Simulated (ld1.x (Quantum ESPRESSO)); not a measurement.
# Pr: generating and testing a PAW potential

Do these settings give a usable potential? It is generated, then checked for transferability, scattering, ghosts and hardness.

Program: ld1.x (Quantum ESPRESSO) 7.5. Reference atom: PBE, scalar-relativistic, spherical and spin-unpolarised. All values are calculated.

## (1) Starting point

The settings as typed:

| Quantity | Value |
| --- | --- |
| element | praseodymium (Pr, Z = 59) |
| type | PAW |
| frozen core | [Kr] 4d10 |
| valence charge | 13 |
| reference configuration | 4f3 5s2 5p6 5d0 6s0 6p0 (charge +2) |
| partial waves | 5s (bound): rcut 2.10, rcutus 2.55 bohr; 6s (bound, empty): rcut 2.10, rcutus 2.55 bohr; 5p (bound): rcut 2.25, rcutus 2.40 bohr; 6p (bound, empty): rcut 2.25, rcutus 2.40 bohr; 5d (bound, empty): rcut 3.25, rcutus 4.35 bohr; 5d channel at 0.6 Ry: rcut 3.25, rcutus 4.35 bohr; 4f (bound): rcut 1.45, rcutus 1.85 bohr; 4f channel at 2.6 Ry: rcut 1.45, rcutus 1.85 bohr |
| local potential | all-electron potential smoothed inside 1.60 bohr (lloc = -1) |
| core correction | Bessel-smoothed model core inside 1.20 bohr |
| augmentation charge | PSQ, inside the norm-conserving radii |

The outer shells as boxes (Hund's rule for the drawing; the calculation is spin-unpolarised):

```
[Kr] core
4d [↑↓][↑↓][↑↓][↑↓][↑↓]
4f [↑ ][↑ ][↑ ][  ][  ][  ][  ]
5s [↑↓]
5p [↑↓][↑↓][↑↓]
5d [  ][  ][  ][  ][  ]
6s [  ]
6p [  ][  ][  ]
```

## (2) The generation run

File Pr.in:

```
 &input
   title='Pr', zed=59., rel=1, dft='PBE', iswitch=3,
   config='[Xe] 4f3 5d0 6s0 6p0',
   nld=4, rlderiv=4.70, eminld=-6.0, emaxld=5.0, deld=0.02
 /
 &inputp
   pseudotype=3, lpaw=.true., tm=.true., lloc=-1, rcloc=1.60,
   nlcc=.true., new_core_ps=.true., rcore=1.20,
   which_augfun='PSQ', rmatch_augfun_nc=.true.,
   file_pseudopw='Pr.UPF', file_wfcaegen='ae.wfc', file_wfcncgen='nc.wfc', file_beta='beta', file_chi='chi', file_wfcusgen='us.wfc'
 /
8
5S  1  0   2.00   0.00  2.10  2.55  0.0
6S  2  0   0.00   0.00  2.10  2.55  0.0
5P  2  1   6.00   0.00  2.25  2.40  0.0
6P  3  1   0.00   0.00  2.25  2.40  0.0
5D  3  2   0.00   0.00  3.25  4.35  0.0
5D  3  2   0.00   0.60  3.25  4.35  0.0
4F  4  3   3.00   0.00  1.45  1.85  0.0
4F  4  3   0.00   2.60  1.45  1.85  0.0
 &test
   configts(1)='4f3 5s2 5p6 5d0 6s0 6p0'
 /
```

Launch:

```bash
$ ld1.x < Pr.in > Pr.out
```

The output, Pr.out (without the banner and most projector matrices):

```text
     Program LD1 v.7.5
     --------------------------- All-electron run ----------------------------

     Pr
     scalar relativistic calculation

     atomic number is 59.00
     dft =PBE   lsd =0 sic =0 latt =0  beta=0.20 tr2=1.0E-14
     Exchange-correlation= PBE
                           (   1   4   3   4   0   0   0)
     mesh =1255 r(mesh) =  99.23220 a.u. xmin = -7.00 dx = 0.01250
     1 Ry =  13.60569312 eV, c = 137.03599908

     n l     nl                  e(Ry)          e(Ha)          e(eV)
     1 0     1S 1( 2.00)     -3074.4703     -1537.2351    -41830.2988
     2 0     2S 1( 2.00)      -495.3830      -247.6915     -6740.0297
     2 1     2P 1( 6.00)      -443.3313      -221.6657     -6031.8300
     3 0     3S 1( 2.00)      -107.5972       -53.7986     -1463.9342
     3 1     3P 1( 6.00)       -91.1135       -45.5568     -1239.6628
     4 0     4S 1( 2.00)       -22.1281       -11.0640      -301.0677
     4 1     4P 1( 6.00)       -16.7448        -8.3724      -227.8243
     3 2     3D 1(10.00)       -67.9829       -33.9915      -924.9548
     5 0     5S 1( 2.00)        -3.8049        -1.9024       -51.7682
     5 1     5P 1( 6.00)        -2.5094        -1.2547       -34.1421
     4 2     4D 1(10.00)        -9.0487        -4.5243      -123.1136
     4 3     4F 1( 3.00)        -1.0172        -0.5086       -13.8395
     5 2     5D 1( 0.00)        -0.9925        -0.4963       -13.5043
     6 0     6S 1( 0.00)        -0.9694        -0.4847       -13.1893
     6 1     6P 1( 0.00)        -0.6999        -0.3500        -9.5228

     final scf error:  2.1E-15 reached in  25 iterations

     Etot =  -18473.466989 Ry,   -9236.733495 Ha, -251344.322773 eV

     Ekin =   19621.384125 Ry,    9810.692063 Ha,  266962.531055 eV
     Encl =  -44767.016334 Ry,  -22383.508167 Ha, -609086.286268 eV
     Eh   =    7103.146939 Ry,    3551.573469 Ha,   96643.237456 eV
     Exc  =    -430.981719 Ry,    -215.490860 Ha,   -5863.805016 eV

     normalization and overlap integrals

     s(1S/1S) =  1.000000  <r> =   0.0241  <r2> =    0.0008  r(max) =   0.0153
     s(2S/2S) =  1.000000  <r> =   0.1031  <r2> =    0.0125  r(max) =   0.0872
     s(2P/2P) =  1.000000  <r> =   0.0905  <r2> =    0.0100  r(max) =   0.0705
     s(3S/3S) =  1.000000  <r> =   0.2723  <r2> =    0.0847  r(max) =   0.2491
     s(3P/3P) =  1.000000  <r> =   0.2704  <r2> =    0.0848  r(max) =   0.2429
     s(4S/4S) =  1.000000  <r> =   0.6225  <r2> =    0.4372  r(max) =   0.5755
     s(4P/4P) =  1.000000  <r> =   0.6595  <r2> =    0.4945  r(max) =   0.6050
     s(3D/3D) =  1.000000  <r> =   0.2475  <r2> =    0.0721  r(max) =   0.2014
     s(5S/5S) =  1.000000  <r> =   1.5053  <r2> =    2.5459  r(max) =   1.3464
     s(5P/5P) =  1.000000  <r> =   1.7512  <r2> =    3.4713  r(max) =   1.5257
     s(4D/4D) =  1.000000  <r> =   0.7275  <r2> =    0.6143  r(max) =   0.6360
     s(4F/4F) =  1.000000  <r> =   1.1456  <r2> =    1.7862  r(max) =   0.6942
     s(5D/5D) =  1.000000  <r> =   2.6386  <r2> =    8.0699  r(max) =   2.1382
     s(6S/6S) =  1.000000  <r> =   3.7174  <r2> =   15.4029  r(max) =   3.3955
     s(6P/6P) =  1.000000  <r> =   4.4804  <r2> =   22.4284  r(max) =   4.0958

     ------------------------ End of All-electron run ------------------------

     --------------------- Generating PAW atomic setup --------------------

      Generating local potential from pseudized AE potential:
      Matching radius rcloc =   1.6000

      Local pseudo, rcloc= 1.604 Estimated cut-off energy=     9.33 Ry

      Computing core charge for nlcc:

       r > 1.20 : true rho core
      Core charge pseudized with two Bessel functions
      Integrated core pseudo-charge :  15.96
      Wfc-us  5S rcutus= 2.579  Estimated cut-off energy=     8.47 Ry
      Wfc-us  6S rcutus= 2.579  Estimated cut-off energy=    17.31 Ry
      Wfc-us  5P rcutus= 2.393  Estimated cut-off energy=    14.56 Ry
      Wfc-us  6P rcutus= 2.393  Estimated cut-off energy=    25.63 Ry
      Wfc-us  5D rcutus= 4.360  Estimated cut-off energy=     6.39 Ry
      Wfc-us  5D rcutus= 4.360  Estimated cut-off energy=     6.70 Ry
      Wfc-us  4F rcutus= 1.864  Estimated cut-off energy=    45.72 Ry
      Wfc-us  4F rcutus= 1.864  Estimated cut-off energy=    42.47 Ry

     Required augmentation: PSQ   radius:    4.350000
      Problem with multipole  5  2:  5  2 l3=  4      0.0000141

     Q pseudized with Bessel functions
     Expected ecutrho=     269.2909 due to l1=  3   l2=  3

     Estimated PAW energy = -506.699383 Ryd

     The PAW screened D coefficients
     8.57161     6.89193     0.00000     0.00000     0.00000     0.00000
     0.00000     0.00000
     6.89193     5.02605     0.00000     0.00000     0.00000     0.00000
     0.00000     0.00000
     0.00000     0.00000     2.49509     1.48103     0.00000     0.00000
     0.00000     0.00000
     0.00000     0.00000     1.48103     0.78108     0.00000     0.00000
     0.00000     0.00000
     0.00000     0.00000     0.00000     0.00000    -0.46439    -0.18824
     0.00000     0.00000
     0.00000     0.00000     0.00000     0.00000    -0.18824     0.18304
     0.00000     0.00000
     0.00000     0.00000     0.00000     0.00000     0.00000     0.00000
    -1.47194     0.12610
     0.00000     0.00000     0.00000     0.00000     0.00000     0.00000
     0.12610     0.55581

     The PAW descreened D coefficients (US)
     2.20291    -1.34459     0.00000     0.00000     0.00000     0.00000
     0.00000     0.00000
    -1.34459    -0.85281     0.00000     0.00000     0.00000     0.00000
     0.00000     0.00000
     0.00000     0.00000     1.03044    -0.22890     0.00000     0.00000
     0.00000     0.00000
     0.00000     0.00000    -0.22890    -0.34147     0.00000     0.00000
     0.00000     0.00000
     0.00000     0.00000     0.00000     0.00000     1.60273     1.56196
     0.00000     0.00000
     0.00000     0.00000     0.00000     0.00000     1.56196     1.44118
     0.00000     0.00000
     0.00000     0.00000     0.00000     0.00000     0.00000     0.00000
     7.77920     4.83850
     0.00000     0.00000     0.00000     0.00000     0.00000     0.00000
     4.83850     2.68809

     ------------------- End of pseudopotential generation -------------------

     [... the all-electron block is printed once more ...]


     Computing logarithmic derivative in   4.72909
     Computing logarithmic derivative in   4.72909
     Computing the partial wave expansion
     R is outside the sphere for l=    0 j= 0.00
     R is outside the sphere for l=    0 j= 0.00
     R is outside the sphere for l=    1 j= 0.00
     R is outside the sphere for l=    1 j= 0.00
     R is outside the sphere for l=    2 j= 0.00
     R is outside the sphere for l=    2 j= 0.00
     R is outside the sphere for l=    3 j= 0.00
     R is outside the sphere for l=    3 j= 0.00

     ---------------------- Testing the pseudopotential ----------------------

     Pr
     scalar relativistic calculation

     atomic number is 59.00   valence charge is 13.00
     dft = SLA  PW   PBX  PBC   lsd =0 sic =0 latt =0  beta=0.20 tr2=1.0E-14
     mesh =1255 r(mesh) =  99.23220 xmin = -7.00 dx = 0.01250

     n l     nl             e AE (Ry)        e PS (Ry)    De AE-PS (Ry)
     4 3     4F   1( 3.00)       -1.01718       -1.01718        0.00000
     1 0     5S   1( 2.00)       -3.80489       -3.80489       -0.00000
     2 1     5P   1( 6.00)       -2.50940       -2.50940        0.00000
     3 2     5D   1( 0.00)       -0.99255       -0.99255        0.00000
     2 0     6S   1( 0.00)       -0.96939       -0.96939        0.00000
     3 1     6P   1( 0.00)       -0.69991       -0.69991       -0.00000

     eps = 1.9E-15  iter =  4

     Etot =  -18473.466989 Ry,   -9236.733495 Ha, -251344.322773 eV
     Etotps =  -506.699385 Ry,    -253.349692 Ha,   -6893.996336 eV

     Ekin =     180.071622 Ry,      90.035811 Ha,    2449.999232 eV
     Encl =    -326.606894 Ry,    -163.303447 Ha,   -4443.713173 eV
     Ehrt =      70.817606 Ry,      35.408803 Ha,     963.522615 eV
     Ecxc =    -430.981719 Ry,    -215.490859 Ha,   -5863.805010 eV
     (Ecc =     -39.439606 Ry,     -19.719803 Ha,    -536.603170 eV)

     ---------------------- End of pseudopotential test ----------------------
```

It took 2.2 s on 1 thread of Neoverse-V2, shared host. (Generation and the later configuration tests together.)

Partial waves on a coarse radial grid (AE all-electron, PS pseudo):

| r (bohr) | 5d AE | 5d PS | 6s AE | 6s PS |
| --- | --- | --- | --- | --- |
| 0.217 | 0.1355 | 0.0009 | 0.1322 | 0.3062 |
| 0.435 | -0.2360 | 0.0073 | -0.1830 | 0.5547 |
| 0.652 | -0.2534 | 0.0237 | -0.0805 | 0.6997 |
| 0.870 | -0.0389 | 0.0533 | 0.1784 | 0.7245 |
| 1.088 | 0.2045 | 0.0969 | 0.3127 | 0.6380 |
| 1.305 | 0.4011 | 0.1528 | 0.2989 | 0.4726 |
| 1.522 | 0.5379 | 0.2180 | 0.1892 | 0.2684 |
| 1.740 | 0.6209 | 0.2876 | 0.0349 | 0.0614 |
| 1.957 | 0.6606 | 0.3553 | -0.1257 | -0.1221 |
| 2.175 | 0.6687 | 0.4156 | -0.2725 | -0.2740 |
| 2.392 | 0.6549 | 0.4629 | -0.3938 | -0.3943 |
| 2.610 | 0.6265 | 0.4940 | -0.4873 | -0.4873 |
| 2.827 | 0.5894 | 0.5070 | -0.5530 | -0.5530 |
| 3.045 | 0.5473 | 0.5023 | -0.5943 | -0.5943 |
| 3.262 | 0.5030 | 0.4824 | -0.6141 | -0.6141 |
| 3.480 | 0.4578 | 0.4508 | -0.6162 | -0.6162 |
| 3.697 | 0.4134 | 0.4122 | -0.6039 | -0.6039 |
| 3.915 | 0.3704 | 0.3706 | -0.5806 | -0.5806 |
| 4.132 | 0.3298 | 0.3299 | -0.5496 | -0.5496 |
| 4.350 | 0.2916 | 0.2916 | -0.5131 | -0.5131 |
| 4.567 | 0.2567 | 0.2567 | -0.4738 | -0.4738 |
| 4.785 | 0.2247 | 0.2247 | -0.4331 | -0.4331 |
| 5.002 | 0.1960 | 0.1960 | -0.3928 | -0.3928 |
| 5.220 | 0.1702 | 0.1702 | -0.3534 | -0.3534 |
| 5.437 | 0.1474 | 0.1474 | -0.3162 | -0.3162 |
| 5.655 | 0.1272 | 0.1272 | -0.2811 | -0.2811 |

(Part 1 of 2 ends here.)
